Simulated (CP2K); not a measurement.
# CHClFNOSi (SMILES O=C=N[SiH](F)Cl) at GFN1-xTB

What is the vertical ionisation energy of CHClFNOSi at GFN1-xTB? 

The results are computed with CP2K 2026.2.

4 further runs of the same task are left out: 3 that didn't finish, 1 set aside as unsound or not needed. Runs told in other sessions of the task aren't counted.

### 1 Starting point

CHClFNOSi: 7 atoms, total charge 0, spin state singlet. As SMILES, `O=C=N[SiH](F)Cl`. The coordinates come from a PBE0-D4/def2-TZVP relaxation. This is one conformer, not always the lowest.

Bond lengths: O1–C2 1.159 Å, C2–N3 1.198 Å, N3–Si4 1.686 Å, Si4–F5 1.581 Å, Si4–Cl6 2.029 Å, Si4–H7 1.466 Å. Angles: O1–C2–N3 177.6°, C2–N3–Si4 156.6°, N3–Si4–F5 108.1°, N3–Si4–Cl6 110.5°, F5–Si4–Cl6 108.3°, N3–Si4–H7 110.6°, F5–Si4–H7 109.0°, Cl6–Si4–H7 110.3°.

### 2 A single-point energy at GFN1-xTB

File molecule.inp:

```
&GLOBAL
   PROJECT_NAME molecule
   RUN_TYPE ENERGY
   PRINT_LEVEL MEDIUM
&END

&FORCE_EVAL
   METHOD QUICKSTEP
   &DFT
      CHARGE 0
      MULTIPLICITY 1
      # Quickstep
      &QS
         METHOD XTB
         EPS_DEFAULT 1.0E-10
         &XTB
            GFN_TYPE 1
            CHECK_ATOMIC_CHARGES F
         &END
      &END
      # isolated system
      &POISSON
         PERIODIC NONE
         POISSON_SOLVER ANALYTIC
      &END
      # self-consistent field
      &SCF
         SCF_GUESS ATOMIC
         EPS_SCF 1.0E-06
         MAX_SCF 30
         &OT ON
            MINIMIZER DIIS
            PRECONDITIONER FULL_ALL
         &END
         &OUTER_SCF
            EPS_SCF 1.0E-06
            MAX_SCF 8
         &END
      &END
      # extra output
      &PRINT
         &MOMENTS
            PERIODIC F
            REFERENCE COM
            MAX_MOMENT 1
         &END
         &MO_CUBES
            NLUMO 5
            NHOMO -1
            WRITE_CUBE F
         &END
         &HIRSHFELD OFF
         &END
      &END
   &END
   # structure
   &SUBSYS
      &CELL
         ABC [angstrom] 18.4 20.4 19.1
         PERIODIC NONE
      &END
      &COORD
         UNIT bohr
         O      1.5405047    -4.4550293     3.1344887
         C      0.9679177    -2.9474058     1.6527545
         N      0.3766224    -1.4569788     0.0534792
         Si    -0.5181629     1.3643823    -1.1275996
         F      1.7342017     2.4428490    -2.7673149
         Cl    -1.2338022     3.8429470     1.7083124
         H     -2.7516302     1.0803564    -2.7404808
      &END
      &TOPOLOGY
         &CENTER_COORDINATES
         &END
      &END
   &END
&END
```

The run is started by

```sh
$ OMP_NUM_THREADS=1 cp2k.psmp molecule.inp > molecule.out
```

Log:

```text
CP2K| version string:                                       CP2K version 2026.2
[...]
 GLOBAL| Method name                                                        CP2K
[...]
 GLOBAL| Run type                                                         ENERGY
[...]
                             - Atoms:                                          7
[...]
                             - Spherical basis functions:                     36
[...]
 Number of electrons:                                                         34
[...]
     1 OT DIIS     0.15E+00    0.0     0.19045944       -21.6444198672 -2.16E+01
[...]
    17 OT DIIS     0.15E+00    0.0     0.00000035       -22.0018259161 -2.63E-11
  *** SCF run converged in    17 steps ***
[...]
 TB_DIPOLE| Moment [Debye]         -1.74123775       1.20018302      -0.95648604
 TB_DIPOLE| Derivative [a.u.]       0.00000000       0.00000000       0.00000000
[...]
 ENERGY| Total FORCE_EVAL ( QS ) energy [hartree]            -22.001825916058522
[...]
```

It took 0.38 s on 1 thread of Arm Neoverse V2, shared host.

### 3 The doublet cation, same level

File run.inp:

```
&FORCE_EVAL
    METHOD QS
    &DFT
        CHARGE 1
        MULTIPLICITY 2
        LSD T
        ! Quickstep
        &QS
            METHOD XTB
            EPS_DEFAULT 1.0E-10
            &XTB
                GFN_TYPE 1
                CHECK_ATOMIC_CHARGES F
            &END XTB
        &END QS
        ! isolated system
        &POISSON
            PERIODIC NONE
            POISSON_SOLVER ANALYTIC
        &END POISSON
        &SCF
            SCF_GUESS ATOMIC
            EPS_SCF 1.0E-06
            MAX_SCF 30
            &OT ON
                MINIMIZER DIIS
                PRECONDITIONER FULL_ALL
            &END OT
            &OUTER_SCF
                EPS_SCF 1.0E-06
                MAX_SCF 8
            &END OUTER_SCF
        &END SCF
        &PRINT
            &MOMENTS
                PERIODIC F
                REFERENCE COM
                MAX_MOMENT 1
            &END MOMENTS
            &MO_CUBES
                NLUMO 5
                NHOMO -1
                WRITE_CUBE F
            &END MO_CUBES
            &HIRSHFELD OFF
            &END HIRSHFELD
        &END PRINT
    &END DFT
    &SUBSYS
        &CELL
            ABC [angstrom] 18.4 20.4 19.1
            PERIODIC NONE
        &END CELL
        &COORD
            UNIT bohr
            O      1.5405047    -4.4550293     3.1344887
            C      0.9679177    -2.9474058     1.6527545
            N      0.3766224    -1.4569788     0.0534792
            Si    -0.5181629     1.3643823    -1.1275996
            F      1.7342017     2.4428490    -2.7673149
            Cl    -1.2338022     3.8429470     1.7083124
            H     -2.7516302     1.0803564    -2.7404808
        &END COORD
        &TOPOLOGY
            &CENTER_COORDINATES
            &END CENTER_COORDINATES
        &END TOPOLOGY
    &END SUBSYS
&END FORCE_EVAL

&GLOBAL
    PROJECT run
    RUN_TYPE ENERGY
    PRINT_LEVEL MEDIUM
&END GLOBAL
```

The run is started by

```sh
$ OMP_NUM_THREADS=1 cp2k.psmp -i run.inp > run.out 2>&1
```

Log:

```text
CP2K| version string:                                       CP2K version 2026.2
[...]
 GLOBAL| Method name                                                        CP2K
[...]
 GLOBAL| Run type                                                         ENERGY
[...]
                             - Atoms:                                          7
[...]
                             - Spherical basis functions:                     36
[...]
 Number of electrons:                                                         17
[...]
     1 OT DIIS     0.15E+00    0.0     0.10090578       -21.0056820899 -2.10E+01
[...]
    30 OT DIIS     0.15E+00    0.0     0.00000092       -21.4227104348 -3.83E-10
  *** SCF run converged in    30 steps ***
[...]
 TB_DIPOLE| Moment [Debye]         -3.37190146       1.81901095      -0.57304810
 TB_DIPOLE| Derivative [a.u.]       0.00000000       0.00000000       0.00000000
[...]
 ENERGY| Total FORCE_EVAL ( QS ) energy [hartree]            -21.422710434842916
[...]
```

It took 0.95 s on 1 thread of Arm Neoverse V2, shared host.

### 4 Results

At GFN1-xTB:

| quantity | value |
| --- | --- |
| singlet CHClFNOSi: total energy | -22.00183 Eh |
| singlet CHClFNOSi: dipole moment (from atomic charges alone) | 2.32 D |
| singlet CHClFNOSi: HOMO energy | -12.92 eV |
| singlet CHClFNOSi: dispersion energy | -6.97 kJ/mol |
| doublet cation: total energy | -21.42271 Eh |
| doublet cation: HOMO energy (highest over α and β) | -18.62 eV |
| doublet cation: dispersion energy | -6.97 kJ/mol |
| vertical ionisation energy (to the doublet cation) | 15.759 eV |

In words: The vertical ionisation energy comes to 15.76 eV (1520 kJ/mol). No empirical shift is applied, and without it xTB methods put this difference several eV too high. The dipole (singlet CHClFNOSi) comes from point charges on the atoms alone, without atomic dipoles, so it is partial.
